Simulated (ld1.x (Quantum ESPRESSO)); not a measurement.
**A TM potential for oxygen, from input to tests**

Task: generate the file, and judge it by its errors in other configurations, its logarithmic derivatives, its ghosts and its cutoff.

The numbers are computed with ld1.x (Quantum ESPRESSO) 7.5 (PBEsol, scalar-relativistic, spin-unpolarised reference atom).

### Step 1. Settings

The settings as typed:

```
element                 : oxygen (O, Z = 8)
type                    : norm-conserving Troullier–Martins (Kleinman–Bylander form)
frozen core             : [He]
valence charge          : 6
reference configuration : 2s2 2p4
partial waves           : 2s (bound): rc 0.70 bohr; 2p (bound): rc 1.25 bohr; 3d channel at 0.05 Ry: rc 1.20 bohr
local potential         : the d channel
core correction         : Bessel-smoothed model core inside 0.55 bohr
```

### Step 2. Generation

File O.in:

```
 &input
   title='O', zed=8., rel=1, dft='PBESOL', iswitch=3,
   config='[He] 2s2 2p4 3d-2',
   nld=3, rlderiv=1.35, eminld=-4.0, emaxld=5.0, deld=0.02
 /
 &inputp
   pseudotype=2, tm=.true., lloc=2,
   nlcc=.true., new_core_ps=.true., rcore=0.55,
   file_pseudopw='O.UPF', file_wfcaegen='ae.wfc', file_wfcncgen='nc.wfc', file_beta='beta', file_chi='chi'
 /
3
2S  1  0   2.00   0.00  0.70  0.70  0.0
2P  2  1   4.00   0.00  1.25  1.25  0.0
3D  3  2  -2.00   0.05  1.20  1.20  0.0
 &test
   configts(1)='2s2 2p4'
 /
```

The run is started by

```console
ld1.x < O.in > O.out
```

The output, O.out (without the banner and most projector matrices):

```text
     Program LD1 v.7.5
     --------------------------- All-electron run ----------------------------

     O
     scalar relativistic calculation

     atomic number is  8.00
     dft =PBESOL   lsd =0 sic =0 latt =0  beta=0.20 tr2=1.0E-14
     Exchange-correlation= PBESOL
                           (   1   4  10   8   0   0   0)
     mesh =1095 r(mesh) =  99.04343 a.u. xmin = -7.00 dx = 0.01250
     1 Ry =  13.60569312 eV, c = 137.03599908

     n l     nl                  e(Ry)          e(Ha)          e(eV)
     1 0     1S 1( 2.00)       -37.6881       -18.8440      -512.7722
     2 0     2S 1( 2.00)        -1.7499        -0.8749       -23.8085
     2 1     2P 1( 4.00)        -0.6596        -0.3298        -8.9741

     final scf error:  7.2E-15 reached in  21 iterations

     Etot =    -149.497955 Ry,     -74.748978 Ha,   -2034.023303 eV

     Ekin =     149.220136 Ry,      74.610068 Ha,    2030.243383 eV
     Encl =    -355.466522 Ry,    -177.733261 Ha,   -4836.368412 eV
     Eh   =      72.766102 Ry,      36.383051 Ha,     990.033250 eV
     Exc  =     -16.017671 Ry,      -8.008836 Ha,    -217.931523 eV

     normalization and overlap integrals

     s(1S/1S) =  1.000000  <r> =   0.1999  <r2> =    0.0540  r(max) =   0.1298
     s(2S/2S) =  1.000000  <r> =   1.1424  <r2> =    1.5888  r(max) =   0.8677
     s(2P/2P) =  1.000000  <r> =   1.2653  <r2> =    2.1329  r(max) =   0.8151

     ------------------------ End of All-electron run ------------------------

     --------------------- Generating NC pseudopotential ---------------------

      Generating local pot.: lloc=2, matching radius rcloc =   1.2000

      Computing core charge for nlcc:

       r > 0.55 : true rho core
      Core charge pseudized with two Bessel functions
      Integrated core pseudo-charge :   0.51

      Wfc   2S  rcut= 0.702  Using Troullier-Martins method

      Wfc   2P  rcut= 1.247  Using Troullier-Martins method

     ------------------- End of pseudopotential generation -------------------

     [... the all-electron block is printed once more ...]


     Computing logarithmic derivative in   1.35233
     Computing logarithmic derivative in   1.35233
     Computing the partial wave expansion
     R is outside the sphere for l=    0 j= 0.00
     R is outside the sphere for l=    1 j= 0.00
       no projector for channel:   2

     ---------------------- Testing the pseudopotential ----------------------

     O
     scalar relativistic calculation

     atomic number is  8.00   valence charge is  6.00
     dft =PBESOL   lsd =0 sic =0 latt =0  beta=0.20 tr2=1.0E-14
     mesh =1095 r(mesh) =  99.04343 xmin = -7.00 dx = 0.01250

     n l     nl             e AE (Ry)        e PS (Ry)    De AE-PS (Ry)
     1 0     2S   1( 2.00)       -1.74989       -1.74992        0.00003
     2 1     2P   1( 4.00)       -0.65958       -0.65959        0.00001

     eps = 5.5E-15  iter =  4

     Etot =    -149.497955 Ry,     -74.748978 Ha,   -2034.023303 eV
     Etotps =   -32.376738 Ry,     -16.188369 Ha,    -440.507964 eV

     Ekin =      21.797425 Ry,      10.898712 Ha,     296.569073 eV
     Encl =     -73.776380 Ry,     -36.888190 Ha,   -1003.778791 eV
     Ehrt =      27.179008 Ry,      13.589504 Ha,     369.789238 eV
     Ecxc =      -7.537321 Ry,      -3.768661 Ha,    -102.550477 eV
     (Ecc =      -0.924721 Ry,      -0.462360 Ha,     -12.581466 eV)
     Epseu=      -0.039469 Ry,      -0.019735 Ha,      -0.537008 eV

     ---------------------- End of pseudopotential test ----------------------
```

It took 2.2 s on 1 thread, shared host. (Generation and the later configuration tests together.)

All-electron and pseudo partial waves u(r) = r·R(r), from the program's wave files:

```csv
r (bohr),2p AE,2p PS,2s AE,2s PS
0.062,0.0457,0.0194,-0.3718,0.0568
0.125,0.1472,0.0770,-0.4084,0.1173
0.188,0.2670,0.1666,-0.2804,0.1837
0.250,0.3840,0.2772,-0.0885,0.2575
0.312,0.4907,0.3990,0.1182,0.3418
0.375,0.5843,0.5224,0.3167,0.4387
0.438,0.6622,0.6347,0.4906,0.5445
0.500,0.7236,0.7264,0.6331,0.6508
0.562,0.7707,0.7954,0.7464,0.7498
0.625,0.8053,0.8416,0.8333,0.8335
0.688,0.8280,0.8663,0.8947,0.8947
0.750,0.8406,0.8740,0.9337,0.9337
0.812,0.8450,0.8700,0.9546,0.9546
0.875,0.8425,0.8585,0.9608,0.9608
0.938,0.8343,0.8428,0.9547,0.9547
1.000,0.8218,0.8254,0.9392,0.9392
1.062,0.8058,0.8069,0.9164,0.9164
1.125,0.7868,0.7870,0.8876,0.8876
1.188,0.7658,0.7658,0.8547,0.8547
1.250,0.7435,0.7435,0.8196,0.8196
1.312,0.7203,0.7203,0.7828,0.7828
1.375,0.6959,0.6959,0.7444,0.7444
1.438,0.6712,0.6712,0.7057,0.7057
1.500,0.6468,0.6468,0.6678,0.6678
1.562,0.6224,0.6224,0.6305,0.6305
1.625,0.5979,0.5979,0.5935,0.5935
```

### Step 3. Testing the new file in other configurations

File O.test.in:

```
 &input
   title='O', zed=8., rel=1, dft='PBESOL', iswitch=2,
   config='[He] 2s2 2p4 3d-2'
 /
 &test
   file_pseudo='O.UPF', nconf=8,
   configts(1)='2s2 2p4',
   configts(2)='2s2 2p3',
   configts(3)='2s2 2p2',
   configts(4)='2s2 2p1',
   configts(5)='2s2 2p3.5',
   configts(6)='2s2 2p0',
   configts(7)='2s1 2p4',
   configts(8)='2s2 2p4.3'
 /
```

The run is started by

```console
ld1.x < O.test.in > O.test.out
```

O.test.out, the pseudopotential blocks:

```text
     ---------------------- Testing the pseudopotential ----------------------

     O
     scalar relativistic calculation

     atomic number is  8.00   valence charge is  6.00
     dft =PBESOL   lsd =0 sic =0 latt =0  beta=0.20 tr2=1.0E-14
     mesh =1095 r(mesh) =  99.04343 xmin = -7.00 dx = 0.01250

     n l     nl             e AE (Ry)        e PS (Ry)    De AE-PS (Ry)
     1 0     2S   1( 2.00)       -1.74989       -1.74992        0.00003
     2 1     2P   1( 4.00)       -0.65958       -0.65959        0.00001

     eps = 7.0E-15  iter =  5

     Etot =    -149.497955 Ry,     -74.748978 Ha,   -2034.023303 eV
     Etotps =   -32.376738 Ry,     -16.188369 Ha,    -440.507956 eV

     Ekin =      21.797426 Ry,      10.898713 Ha,     296.569089 eV
     Encl =     -73.776381 Ry,     -36.888191 Ha,   -1003.778802 eV
     Ehrt =      27.179008 Ry,      13.589504 Ha,     369.789243 eV
     Ecxc =      -7.537321 Ry,      -3.768661 Ha,    -102.550478 eV
     (Ecc =      -0.924721 Ry,      -0.462360 Ha,     -12.581466 eV)
     Epseu=      -0.039469 Ry,      -0.019735 Ha,      -0.537008 eV

     ---------------------- End of pseudopotential test ----------------------

     ---------------------- Testing the pseudopotential ----------------------

     O
     scalar relativistic calculation

     atomic number is  8.00   valence charge is  6.00
     dft =PBESOL   lsd =0 sic =0 latt =0  beta=0.20 tr2=1.0E-14
     mesh =1095 r(mesh) =  99.04343 xmin = -7.00 dx = 0.01250

     n l     nl             e AE (Ry)        e PS (Ry)    De AE-PS (Ry)
     1 0     2S   1( 2.00)       -2.90197       -2.90245        0.00047
     2 1     2P   1( 3.00)       -1.79058       -1.78895       -0.00163

     eps = 7.6E-15  iter =  8

     Etot =    -148.295550 Ry,     -74.147775 Ha,   -2017.663744 eV
     Etotps =   -31.174783 Ry,     -15.587392 Ha,    -424.154531 eV
     dEtot_ae =       1.202405 Ry
     dEtot_ps =       1.201955 Ry,   Delta E=       0.000451 Ry

     Ekin =      19.845090 Ry,       9.922545 Ha,     270.006209 eV
     Encl =     -65.523807 Ry,     -32.761903 Ha,    -891.496808 eV
     Ehrt =      20.667720 Ry,      10.333860 Ha,     281.198651 eV
     Ecxc =      -6.640317 Ry,      -3.320159 Ha,     -90.346122 eV
     (Ecc =      -0.924721 Ry,      -0.462360 Ha,     -12.581466 eV)
     Epseu=       0.476531 Ry,       0.238266 Ha,       6.483539 eV

     ---------------------- End of pseudopotential test ----------------------

     ---------------------- Testing the pseudopotential ----------------------

     O
     scalar relativistic calculation

     atomic number is  8.00   valence charge is  6.00
     dft =PBESOL   lsd =0 sic =0 latt =0  beta=0.20 tr2=1.0E-14
     mesh =1095 r(mesh) =  99.04343 xmin = -7.00 dx = 0.01250

     n l     nl             e AE (Ry)        e PS (Ry)    De AE-PS (Ry)
     1 0     2S   1( 2.00)       -4.27257       -4.27068       -0.00189
     2 1     2P   1( 2.00)       -3.16857       -3.15863       -0.00994  !

     eps = 6.5E-16  iter =  7

     Etot =    -145.834981 Ry,     -72.917491 Ha,   -1984.186004 eV
     Etotps =   -28.719056 Ry,     -14.359528 Ha,    -390.742662 eV
     dEtot_ae =       3.662974 Ry
     dEtot_ps =       3.657682 Ry,   Delta E=       0.005292 Ry

     Ekin =      16.422165 Ry,       8.211082 Ha,     223.434937 eV
     Encl =     -55.122098 Ry,     -27.561049 Ha,    -749.974354 eV
     Ehrt =      14.192751 Ry,       7.096375 Ha,     193.102208 eV
     Ecxc =      -5.537295 Ry,      -2.768648 Ha,     -75.338740 eV
     (Ecc =      -0.924721 Ry,      -0.462360 Ha,     -12.581466 eV)
     Epseu=       1.325422 Ry,       0.662711 Ha,      18.033287 eV

     ---------------------- End of pseudopotential test ----------------------

     ---------------------- Testing the pseudopotential ----------------------

     O
     scalar relativistic calculation

     atomic number is  8.00   valence charge is  6.00
     dft =PBESOL   lsd =0 sic =0 latt =0  beta=0.20 tr2=1.0E-14
     mesh =1095 r(mesh) =  99.04343 xmin = -7.00 dx = 0.01250

     n l     nl             e AE (Ry)        e PS (Ry)    De AE-PS (Ry)
     1 0     2S   1( 2.00)       -5.82339       -5.81124       -0.01215  !
     2 1     2P   1( 1.00)       -4.75965       -4.72606       -0.03359  !

     eps = 8.3E-15  iter =  8

     Etot =    -141.887600 Ry,     -70.943800 Ha,   -1930.479141 eV
     Etotps =   -24.791563 Ry,     -12.395782 Ha,    -337.306401 eV
     dEtot_ae =       7.610356 Ry
     dEtot_ps =       7.585174 Ry,   Delta E=       0.025181 Ry

     Ekin =      11.441873 Ry,       5.720937 Ha,     155.674614 eV
     Encl =     -42.875657 Ry,     -21.437829 Ha,    -583.353037 eV
     Ehrt =       8.411906 Ry,       4.205953 Ha,     114.449811 eV
     Ecxc =      -4.303053 Ry,      -2.151526 Ha,     -58.546017 eV
     (Ecc =      -0.924721 Ry,      -0.462360 Ha,     -12.581466 eV)
     Epseu=       2.533368 Ry,       1.266684 Ha,      34.468227 eV

     ---------------------- End of pseudopotential test ----------------------

     ---------------------- Testing the pseudopotential ----------------------

     O
     scalar relativistic calculation

     atomic number is  8.00   valence charge is  6.00
     dft =PBESOL   lsd =0 sic =0 latt =0  beta=0.20 tr2=1.0E-14
     mesh =1095 r(mesh) =  99.04343 xmin = -7.00 dx = 0.01250

     n l     nl             e AE (Ry)        e PS (Ry)    De AE-PS (Ry)
     1 0     2S   1( 2.00)       -2.29511       -2.29549        0.00038
     2 1     2P   1( 3.50)       -1.19118       -1.19082       -0.00036

     eps = 4.3E-16  iter =  9

     Etot =    -149.038299 Ry,     -74.519149 Ha,   -2027.769359 eV
     Etotps =   -31.917119 Ry,     -15.958559 Ha,    -434.254523 eV
     dEtot_ae =       0.459656 Ry
     dEtot_ps =       0.459619 Ry,   Delta E=       0.000038 Ry

     Ekin =      20.998203 Ry,      10.499102 Ha,     285.695111 eV
     Encl =     -69.943534 Ry,     -34.971767 Ha,    -951.630262 eV
     Ehrt =      23.969716 Ry,      11.984858 Ha,     326.124594 eV
     Ecxc =      -7.119888 Ry,      -3.559944 Ha,     -96.871007 eV
     (Ecc =      -0.924721 Ry,      -0.462360 Ha,     -12.581466 eV)
     Epseu=       0.178384 Ry,       0.089192 Ha,       2.427041 eV

     ---------------------- End of pseudopotential test ----------------------

     ---------------------- Testing the pseudopotential ----------------------

     O
     scalar relativistic calculation

     atomic number is  8.00   valence charge is  6.00
     dft =PBESOL   lsd =0 sic =0 latt =0  beta=0.20 tr2=1.0E-14
     mesh =1095 r(mesh) =  99.04343 xmin = -7.00 dx = 0.01250

     n l     nl             e AE (Ry)        e PS (Ry)    De AE-PS (Ry)
     1 0     2S   1( 2.00)       -7.52500       -7.48568       -0.03933  !
     2 1     2P   1( 0.00)       -6.53515       -6.44809       -0.08706  !

     eps = 5.7E-15  iter =  9

     Etot =    -136.254310 Ry,     -68.127155 Ha,   -1853.834330 eV
     Etotps =   -19.215076 Ry,      -9.607538 Ha,    -261.434423 eV
     dEtot_ae =      13.243645 Ry
     dEtot_ps =      13.161662 Ry,   Delta E=       0.081983 Ry

     Ekin =       4.879249 Ry,       2.439625 Ha,      66.385570 eV
     Encl =     -29.034707 Ry,     -14.517353 Ha,    -395.037308 eV
     Ehrt =       3.845645 Ry,       1.922822 Ha,      52.322666 eV
     Ecxc =      -3.016380 Ry,      -1.508190 Ha,     -41.039937 eV
     (Ecc =      -0.924721 Ry,      -0.462360 Ha,     -12.581466 eV)
     Epseu=       4.111116 Ry,       2.055558 Ha,      55.934586 eV

     ---------------------- End of pseudopotential test ----------------------

     ---------------------- Testing the pseudopotential ----------------------

     O
     scalar relativistic calculation

     atomic number is  8.00   valence charge is  6.00
     dft =PBESOL   lsd =0 sic =0 latt =0  beta=0.20 tr2=1.0E-14
     mesh =1095 r(mesh) =  99.04343 xmin = -7.00 dx = 0.01250

     n l     nl             e AE (Ry)        e PS (Ry)    De AE-PS (Ry)
     1 0     2S   1( 1.00)       -2.91279       -2.91420        0.00141
     2 1     2P   1( 4.00)       -1.79903       -1.80047        0.00144

     eps = 2.8E-15  iter =  9

     Etot =    -147.182954 Ry,     -73.591477 Ha,   -2002.526110 eV
     Etotps =   -30.061166 Ry,     -15.030583 Ha,    -409.002995 eV
     dEtot_ae =       2.315001 Ry
     dEtot_ps =       2.315572 Ry,   Delta E=      -0.000571 Ry

     Ekin =      23.383670 Ry,      11.691835 Ha,     318.151032 eV
     Encl =     -65.700232 Ry,     -32.850116 Ha,    -893.897192 eV
     Ehrt =      20.601215 Ry,      10.300608 Ha,     280.293809 eV
     Ecxc =      -6.627881 Ry,      -3.313940 Ha,     -90.176910 eV
     (Ecc =      -0.924721 Ry,      -0.462360 Ha,     -12.581466 eV)
     Epseu=      -1.717938 Ry,      -0.858969 Ha,     -23.373734 eV

     ---------------------- End of pseudopotential test ----------------------

     ---------------------- Testing the pseudopotential ----------------------

     O
     scalar relativistic calculation

     atomic number is  8.00   valence charge is  6.00
     dft =PBESOL   lsd =0 sic =0 latt =0  beta=0.20 tr2=1.0E-14
     mesh =1095 r(mesh) =  99.04343 xmin = -7.00 dx = 0.01250

     n l     nl             e AE (Ry)        e PS (Ry)    De AE-PS (Ry)
     1 0     2S   1( 2.00)       -1.45769       -1.45750       -0.00019
     2 1     2P   1( 4.30)       -0.37777       -0.37779        0.00002

     eps = 9.4E-15  iter = 17

     Etot =    -149.652787 Ry,     -74.826394 Ha,   -2036.129901 eV
     Etotps =   -32.531589 Ry,     -16.265794 Ha,    -442.614813 eV
     dEtot_ae =      -0.154832 Ry
     dEtot_ps =      -0.154851 Ry,   Delta E=       0.000019 Ry

     Ekin =      22.113061 Ry,      11.056530 Ha,     300.863517 eV
     Encl =     -75.760289 Ry,     -37.880145 Ha,   -1030.771248 eV
     Ehrt =      28.999296 Ry,      14.499648 Ha,     394.555521 eV
     Ecxc =      -7.751638 Ry,      -3.875819 Ha,    -105.466404 eV
     (Ecc =      -0.924721 Ry,      -0.462360 Ha,     -12.581466 eV)
     Epseu=      -0.132018 Ry,      -0.066009 Ha,      -1.796199 eV

     ---------------------- End of pseudopotential test ----------------------
```

The tests as a table, with energies relative to 2s2 2p4.

```csv
valence configuration,charge,ΔE all-electron (eV),error AE − PS (meV)
2s2 2p3,+1,16.360,+6.1
2s2 2p2,+2,49.837,+72
2s2 2p1,+3,103.544,+343
2s2 2p3.5,+0.5,6.254,+0.5
2s2 2p0,+4,180.189,+1115
2s1 2p4,+1,31.497,-7.8
2s2 2p4.3,-0.3,-2.107,+0.3
```

### Step 4. Logarithmic derivatives

Taken from the files of the generation run. The phase is arctan(r·u′/u) with u = r·R, unwrapped, with energies in Ry. A pole is an energy at which the radial function vanishes at the test radius. The pseudo phase is shifted by a multiple of π to meet the all-electron one at the reference energy. Levels narrower than the energy grid can be missing from the poles. The last column is the largest difference on the grid between −1 and +1 Ry.

| channel | radius (bohr) | reference (Ry) | poles AE | poles PS | window around the reference with phases within 0.05 rad (Ry) | largest difference near zero (rad) |
| --- | --- | --- | --- | --- | --- | --- |
| s | 1.35 | -1.75 | 1.16 | 1.14 | the whole range | 0.002 |
| p | 1.35 | -0.66 | 1.70 | 1.73 | the whole range | 0.002 |
| d | 1.35 | 0.05 | none | none | the whole range | 0.000 |

Phases (rad) along the scan:

```csv
E (Ry),p AE,p PS,d AE,d PS
-4.00,1.121,1.121,1.278,1.278
-3.52,1.071,1.072,1.267,1.267
-3.04,1.002,1.003,1.255,1.255
-2.56,0.900,0.901,1.241,1.241
-2.08,0.735,0.737,1.226,1.226
-1.60,0.444,0.446,1.209,1.209
-1.12,-0.061,-0.060,1.190,1.190
-0.64,-0.657,-0.657,1.167,1.167
-0.16,-1.061,-1.060,1.141,1.141
0.32,-1.287,-1.286,1.109,1.109
0.80,-1.422,-1.420,1.071,1.071
1.28,-1.512,-1.510,1.025,1.025
1.76,-1.578,-1.575,0.967,0.968
2.24,-1.630,-1.626,0.893,0.893
2.72,-1.674,-1.669,0.796,0.796
3.20,-1.714,-1.707,0.665,0.665
3.68,-1.751,-1.743,0.486,0.488
4.16,-1.788,-1.778,0.247,0.249
4.64,-1.828,-1.814,-0.049,-0.045
```

### Step 5. Cutoff and ghost test in a Bessel basis

This step uses the generator's waves and projectors in a separate script. Basis: spherical Bessel functions vanishing at 20 bohr, q² up to the cutoff; potential fixed at the reference.

All-electron valence levels (Ry): 2s -1.7499, 2p -0.6596. The lowest levels of each channel (Ry) by cutoff; the last column sums, over occupied levels, occupation times the distance from the level at 400 Ry. A positive value at high cutoff is not a bound level.

```csv
cutoff (Ry),s #1,p #1,d #1,f #1,Σ f·Δε (mRy)
8,-1.5721,-0.0557,0.0794,0.1207,2772.2
18,-1.5944,-0.2510,0.0794,0.1207,1946.3
30,-1.6467,-0.4540,0.0794,0.1207,1029.6
50,-1.7251,-0.6185,0.0794,0.1207,214.8
70,-1.7440,-0.6554,0.0794,0.1207,29.6
90,-1.7464,-0.6593,0.0794,0.1207,9.0
110,-1.7465,-0.6594,0.0794,0.1207,8.5
160,-1.7488,-0.6597,0.0794,0.1207,2.7
200,-1.7498,-0.6597,0.0794,0.1207,0.6
260,-1.7500,-0.6597,0.0794,0.1207,0.2
400,-1.7501,-0.6597,0.0794,0.1207,0.0
```

The sum stays within 10 mRy from 90 Ry and within 1 mRy from 200 Ry. The sum leaves out empty levels, which can need more. Ghost test: no level below the all-electron spectrum of its channel (s, p, d, f tested).

### Step 6. Results

| quantity | value |
| --- | --- |
| cutoffs for 10 and 1 mRy, occupied levels | 90 Ry and 200 Ry |
| bound ghosts | none found |
| largest test error (AE − PS) | +1115 meV, for 2s2 2p0 |
| largest phase difference near zero energy, channels read | 0.002 rad |

By total energies transferability is poor: the largest error is 1115 meV on 180.2 eV, for 2s2 2p0. That test lies far up in energy; among those under 40 eV, nearer to bonding, the largest error is 7.8 meV. The potential is hard: the looser tolerance needs 90 Ry. The slowest occupied level is 2s: taken alone it needs 180 Ry to come within 1 mRy, against 80 Ry for 2p. It is free of bound ghosts as far as tested. Near zero energy the phases of the channels with partial waves agree within 0.002 rad.
